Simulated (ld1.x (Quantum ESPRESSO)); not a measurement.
# Samarium: generating and testing a PAW potential, part 2 of 2

Do these settings give a usable potential? It is generated, then checked for transferability, scattering, ghosts and hardness.

ld1.x (Quantum ESPRESSO) 7.5; PBE, scalar-relativistic. Step numbers count through all parts.

### Step 3. Testing the new file in other configurations

Contents of Sm.test.in:

```
 &input
   title='Sm', zed=62., rel=1, dft='PBE', iswitch=2,
   config='[Xe] 4f6 5d0 6s2 6p0'
 /
 &test
   file_pseudo='Sm.UPF', nconf=8,
   configts(1)='4f6 5s2 5p6 5d0 6s2 6p0',
   configts(2)='4f6 5s2 5p6 5d0 6s1 6p0',
   configts(3)='4f6 5s2 5p6 5d0 6s0 6p0',
   configts(4)='4f5 5s2 5p6 5d0 6s0 6p0',
   configts(5)='4f6 5s2 5p5 5d0 6s2 6p0',
   configts(6)='4f5 5s2 5p6 5d0 6s2 6p0',
   configts(7)='4f6 5s2 5p6 5d1 6s1 6p0',
   configts(8)='4f6 5s2 5p6 5d0 6s1 6p1'
 /
```

The run is started by

```sh
ld1.x < Sm.test.in > Sm.test.out
```

Sm.test.out, the pseudopotential blocks, each with the warnings that came before it:

```text
     ---------------------- Testing the pseudopotential ----------------------

     Sm
     scalar relativistic calculation

     atomic number is 62.00   valence charge is 16.00
     dft =SLA  PW   PBX  PBC   lsd =0 sic =0 latt =0  beta=0.20 tr2=1.0E-14
     mesh =1259 r(mesh) =  99.27220 xmin = -7.00 dx = 0.01250

     n l     nl             e AE (Ry)        e PS (Ry)    De AE-PS (Ry)
     4 3     4F   1( 6.00)       -0.18154       -0.18163        0.00009
     1 0     5S   1( 2.00)       -3.18018       -3.18024        0.00006
     2 1     5P   1( 6.00)       -1.70739       -1.70744        0.00005
     3 2     5D   1( 0.00)       -0.12361       -0.12365        0.00003
     2 0     6S   1( 2.00)       -0.26329       -0.26331        0.00003
     3 1     6P   1( 0.00)       -0.08879       -0.08881        0.00002

     eps = 4.5E-15  iter = 11

     Etot =  -20854.432852 Ry,  -10427.216426 Ha, -283739.013644 eV
     Etotps =  -603.836888 Ry,    -301.918444 Ha,   -8215.619396 eV

     Ekin =     315.305453 Ry,     157.652727 Ha,    4289.949238 eV
     Encl =    -597.404744 Ry,    -298.702372 Ha,   -8128.105623 eV
     Ehrt =     148.764182 Ry,      74.382091 Ha,    2024.039805 eV
     Ecxc =    -470.501779 Ry,    -235.250889 Ha,   -6401.502816 eV

     ---------------------- End of pseudopotential test ----------------------

     ---------------------- Testing the pseudopotential ----------------------

     Sm
     [...]
     n l     nl             e AE (Ry)        e PS (Ry)    De AE-PS (Ry)
     4 3     4F   1( 6.00)       -0.62951       -0.62975        0.00024
     1 0     5S   1( 2.00)       -3.63292       -3.63289       -0.00003
     2 1     5P   1( 6.00)       -2.15899       -2.15889       -0.00011
     3 2     5D   1( 0.00)       -0.52929       -0.52919       -0.00009
     2 0     6S   1( 1.00)       -0.61881       -0.61879       -0.00002
     3 1     6P   1( 0.00)       -0.39011       -0.39005       -0.00006

     eps = 7.3E-15  iter = 10

     Etot =  -20853.995804 Ry,  -10426.997902 Ha, -283733.067302 eV
     Etotps =  -603.399680 Ry,    -301.699840 Ha,   -8209.670879 eV
     dEtot_ae =       0.437048 Ry
     dEtot_ps =       0.437208 Ry,   Delta E=      -0.000160 Ry

     [...]
     ---------------------- End of pseudopotential test ----------------------

     ---------------------- Testing the pseudopotential ----------------------

     Sm
     [...]
     n l     nl             e AE (Ry)        e PS (Ry)    De AE-PS (Ry)
     4 3     4F   1( 6.00)       -1.15469       -1.15455       -0.00014
     1 0     5S   1( 2.00)       -4.16337       -4.16363        0.00026
     2 1     5P   1( 6.00)       -2.68503       -2.68521        0.00018
     3 2     5D   1( 0.00)       -1.00111       -1.00134        0.00022
     2 0     6S   1( 0.00)       -1.01278       -1.01294        0.00016
     3 1     6P   1( 0.00)       -0.72086       -0.72089        0.00003

     eps = 7.2E-15  iter = 18

     Etot =  -20853.180749 Ry,  -10426.590375 Ha, -283721.977913 eV
     Etotps =  -602.584315 Ry,    -301.292157 Ha,   -8198.577266 eV
     dEtot_ae =       1.252103 Ry
     dEtot_ps =       1.252573 Ry,   Delta E=      -0.000470 Ry

     [...]
     ---------------------- End of pseudopotential test ----------------------

     Warning: n=1, l=0 expected 0 nodes, found 1
     Warning: n=2, l=1 expected 0 nodes, found 1
     Warning: n=4, l=3 expected 0 nodes, found 1
     ---------------------- Testing the pseudopotential ----------------------

     Sm
     [...]
     n l     nl             e AE (Ry)        e PS (Ry)    De AE-PS (Ry)
     4 3     4F   1( 5.00)       -2.38289       -2.35674       -0.02615  !
     1 0     5S   1( 2.00)       -5.22437       -5.21887       -0.00550  !
     2 1     5P   1( 6.00)       -3.67476       -3.67124       -0.00352
     3 2     5D   1( 0.00)       -1.79694       -1.79720        0.00026
     2 0     6S   1( 0.00)       -1.61280       -1.61847        0.00566  !
     3 1     6P   1( 0.00)       -1.23667       -1.23757        0.00090

     eps = 7.2E-15  iter = 28

     Etot =  -20851.428368 Ry,  -10425.714184 Ha, -283698.135557 eV
     Etotps =  -600.843047 Ry,    -300.421523 Ha,   -8174.886110 eV
     dEtot_ae =       3.004484 Ry
     dEtot_ps =       2.993841 Ry,   Delta E=       0.010643 Ry

     [...]
     ---------------------- End of pseudopotential test ----------------------

     ---------------------- Testing the pseudopotential ----------------------

     Sm
     [...]
     n l     nl             e AE (Ry)        e PS (Ry)    De AE-PS (Ry)
     4 3     4F   1( 6.00)       -0.97353       -0.97533        0.00180
     1 0     5S   1( 2.00)       -3.96362       -3.96294       -0.00068
     2 1     5P   1( 5.00)       -2.45674       -2.45518       -0.00155
     3 2     5D   1( 0.00)       -0.71745       -0.71620       -0.00126
     2 0     6S   1( 2.00)       -0.72774       -0.72764       -0.00010
     3 1     6P   1( 0.00)       -0.46128       -0.46049       -0.00079

     eps = 8.5E-15  iter = 16

     Etot =  -20852.362867 Ry,  -10426.181433 Ha, -283710.850054 eV
     Etotps =  -601.765510 Ry,    -300.882755 Ha,   -8187.436867 eV
     dEtot_ae =       2.069986 Ry
     dEtot_ps =       2.071378 Ry,   Delta E=      -0.001392 Ry

     [...]
     ---------------------- End of pseudopotential test ----------------------

     ---------------------- Testing the pseudopotential ----------------------

     Sm
     [...]
     n l     nl             e AE (Ry)        e PS (Ry)    De AE-PS (Ry)
     4 3     4F   1( 5.00)       -1.21178       -1.15897       -0.05281  !
     1 0     5S   1( 2.00)       -4.05927       -4.04694       -0.01233  !
     2 1     5P   1( 6.00)       -2.52293       -2.52059       -0.00233
     3 2     5D   1( 0.00)       -0.73509       -0.73739        0.00230
     2 0     6S   1( 2.00)       -0.73131       -0.73307        0.00176
     3 1     6P   1( 0.00)       -0.46341       -0.46530        0.00189

     eps = 4.7E-15  iter = 31

     Etot =  -20853.758828 Ry,  -10426.879414 Ha, -283729.843073 eV
     Etotps =  -603.180070 Ry,    -301.590035 Ha,   -8206.682928 eV
     dEtot_ae =       0.674025 Ry
     dEtot_ps =       0.656818 Ry,   Delta E=       0.017206 Ry

     [...]
     ---------------------- End of pseudopotential test ----------------------

     ---------------------- Testing the pseudopotential ----------------------

     Sm
     [...]
     n l     nl             e AE (Ry)        e PS (Ry)    De AE-PS (Ry)
     4 3     4F   1( 6.00)       -0.10782       -0.10751       -0.00031
     1 0     5S   1( 2.00)       -3.09944       -3.09959        0.00016
     2 1     5P   1( 6.00)       -1.63221       -1.63246        0.00025
     3 2     5D   1( 1.00)       -0.08323       -0.08344        0.00021
     2 0     6S   1( 1.00)       -0.23703       -0.23714        0.00011
     3 1     6P   1( 0.00)       -0.07784       -0.07791        0.00007

     eps = 4.4E-15  iter = 15

     Etot =  -20854.285310 Ry,  -10427.142655 Ha, -283737.006224 eV
     Etotps =  -603.689347 Ry,    -301.844674 Ha,   -8213.611999 eV
     dEtot_ae =       0.147543 Ry
     dEtot_ps =       0.147541 Ry,   Delta E=       0.000002 Ry

     [...]
     ---------------------- End of pseudopotential test ----------------------

     ---------------------- Testing the pseudopotential ----------------------

     Sm
     [...]
     n l     nl             e AE (Ry)        e PS (Ry)    De AE-PS (Ry)
     4 3     4F   1( 6.00)       -0.27499       -0.27481       -0.00018
     1 0     5S   1( 2.00)       -3.27718       -3.27728        0.00010
     2 1     5P   1( 6.00)       -1.80331       -1.80340        0.00009
     3 2     5D   1( 0.00)       -0.19437       -0.19442        0.00005
     2 0     6S   1( 1.00)       -0.31544       -0.31546        0.00001
     3 1     6P   1( 1.00)       -0.13114       -0.13115        0.00001

     eps = 6.3E-15  iter = 12

     Etot =  -20854.253460 Ry,  -10427.126730 Ha, -283736.572888 eV
     Etotps =  -603.657414 Ry,    -301.828707 Ha,   -8213.177530 eV
     dEtot_ae =       0.179392 Ry
     dEtot_ps =       0.179474 Ry,   Delta E=      -0.000082 Ry

     [...]
     ---------------------- End of pseudopotential test ----------------------
```

Excitation and ionisation energies from 4f6 5s2 5p6 5d0 6s2 6p0, with the error of the potential. A star marks tests that logged a warning.

```tsv
valence configuration	charge	ΔE all-electron (eV)	error AE − PS (meV)
4f6 5s2 5p6 5d0 6s1 6p0	+1	5.946	-2.2
4f6 5s2 5p6 5d0 6s0 6p0	+2	17.036	-6.4
4f5 5s2 5p6 5d0 6s0 6p0 *	+3	40.878	+145
4f6 5s2 5p5 5d0 6s2 6p0	+1	28.164	-19
4f5 5s2 5p6 5d0 6s2 6p0	+1	9.171	+234
4f6 5s2 5p6 5d1 6s1 6p0	0	2.007	0.0
4f6 5s2 5p6 5d0 6s1 6p1	0	2.441	-1.1
```

### Step 4. Logarithmic derivatives

Taken from the files of the generation run. The phase is arctan(r·u′/u) with u = r·R, unwrapped, with energies in Ry. A pole is an energy at which the radial function vanishes at the test radius. The pseudo phase is shifted by a multiple of π to meet the all-electron one at the reference energy. Levels narrower than the energy grid can be missing from the poles. Left out: p, where the overlap operator is not positive , so their phases aren't trusted. The last column is the largest difference on the grid between −1 and +1 Ry.

| channel | radius (bohr) | reference (Ry) | poles AE | poles PS | window around the reference with phases within 0.05 rad (Ry) | largest difference near zero (rad) |
| --- | --- | --- | --- | --- | --- | --- |
| s | 3.29 | -0.26 | -3.16, 1.70 | -3.16, 1.55, 2.64 | below 1.9 | 0.007 |
| d | 3.29 | -0.12 | 0.45, 4.70 | 0.44, 4.65 | below 2.0 | 0.006 |
| f | 3.29 | -0.18 | -0.15, 2.79 | -0.15, 2.79 | the whole range | 0.000 |

Phases (rad) along the scan:

```tsv
E (Ry)	s AE	s PS	d AE	d PS
-5.00	1.422	1.422	1.433	1.433
-4.48	1.411	1.411	1.425	1.425
-3.96	1.395	1.395	1.415	1.415
-3.44	1.356	1.356	1.404	1.403
-2.92	-1.740	-1.740	1.388	1.387
-2.40	-1.785	-1.785	1.367	1.367
-1.88	-1.829	-1.829	1.337	1.336
-1.36	-1.898	-1.899	1.286	1.285
-0.84	-2.046	-2.046	1.170	1.168
-0.32	-2.557	-2.557	0.522	0.520
0.20	-4.017	-4.019	-1.413	-1.415
0.72	-4.495	-4.499	-1.669	-1.674
1.24	-4.642	-4.652	-1.820	-1.829
1.76	-4.720	-4.753	-2.095	-2.122
2.28	-4.779	-7.290	-3.292	-3.365
2.80	-4.838	-7.885	-4.312	-4.319
3.32	-4.919	-7.954	-4.536	-4.536
3.84	-5.083	-8.024	-4.628	-4.629
4.36	-5.712	-8.136	-4.684	-4.686
4.88	-7.212	-8.423	-4.726	-4.732
```

### Step 5. Cutoff and ghost test in a Bessel basis

This step uses the generator's waves and projectors in a separate script. Basis: spherical Bessel functions vanishing at 20 bohr, q² up to the cutoff; potential fixed at the reference.

No cutoffs are read. The overlap operator is not positive in p (lowest eigenvalue -0.002), so the test is not defined there. The ghost test is not conclusive.

### Step 6. Outcome

This closing draws on all 2 parts.

```
                                                quantity                                  value
                                                 cutoffs                         not determined
                                            bound ghosts                         not determined
                            largest test error (AE − PS)  +234 meV, for 4f5 5s2 5p6 5d0 6s2 6p0
largest phase difference near zero energy, channels read                              0.007 rad
         lowest eigenvalue of the overlap (Bessel basis)                             -0.002 (p)
               density cutoff estimated by the generator                                 508 Ry
```

**Reading.** The overlap operator is not positive definite in p, so a plane-wave run would break down once the basis is large enough. By total energies transferability is poor: the largest error is 234 meV on 9.2 eV, for 4f5 5s2 5p6 5d0 6s2 6p0. No cutoffs are read. Ghosts could not be judged. Near zero energy the phases of the channels with partial waves that could be evaluated agree within 0.007 rad. All of this concerns the isolated atom, not yet a solid.

Run time: the calculation behind this needed 2.5 s on one thread of Arm Neoverse V2. The machine was shared with other jobs.
